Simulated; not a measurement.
# TiH: where the electrons are

Method: DFT PBE, scalar-relativistic, plane waves, PAW.

**1. The structure to begin with**

It takes space group Fm-3m (No. 225, cubic). The conventional cell has a = 4.179 Å, b = 4.179 Å, c = 4.179 Å, α = 90.00°, β = 90.00°, γ = 90.00°. Ti (site symmetry m-3m) is surrounded by 6 H at 2.09 Å. Around H (site symmetry m-3m) lie 6 Ti at 2.09 Å.

Coordinates:

```cif
data_structure
_symmetry_space_group_name_H-M 'P 1'
_symmetry_Int_Tables_number 1
_cell_length_a 2.9553
_cell_length_b 2.9553
_cell_length_c 2.9553
_cell_angle_alpha 60.000
_cell_angle_beta 60.000
_cell_angle_gamma 60.000
_cell_volume 18.25
loop_
_atom_site_label
_atom_site_type_symbol
_atom_site_fract_x
_atom_site_fract_y
_atom_site_fract_z
_atom_site_occupancy
Ti1 Ti 0.00000 0.00000 0.00000 1
H1 H 0.50000 0.50000 0.50000 1
```

The structure comes from the Materials Project (structure only).

**2. Self-consistent density**

input.yaml

```yaml
crystal:
  lattice:
    - [0.0, 2.08969722, 2.08969722]
    - [2.08969722, 0.0, 2.08969722]
    - [2.08969722, 2.08969722, 0.0]
  atoms:
    - { symbol: Ti, position: [0.0, 0.0, 0.0] }
    - { symbol: H, position: [0.5, 0.5, 0.5] }
basis:
  ecutwfc: 500
  fft_grid_basis: typed
kpoints:
  mp_grid: { grid: [14, 14, 14] }
hamiltonian:
  xc: pbe
scf:
  occupations: { method: gaussian, width: 0.05 }
output:
  forces: true
  stress: true
  eigenvalues: true
  bader: true
  write_density: true
  volumetric_format: npy
  elf: true
```

Launch:

```bash
$ dft run input.yaml --threads 1 --pin off --max-ram 2560MiB --backend cpu --events-out ev --progress --plain --runs-dir out
```

Q: Estimate wall time and peak memory on 1 thread of Intel Xeon 6975P-C (Granite Rapids), shared host.

About 6.1 s, with a peak of 0.35 GiB.
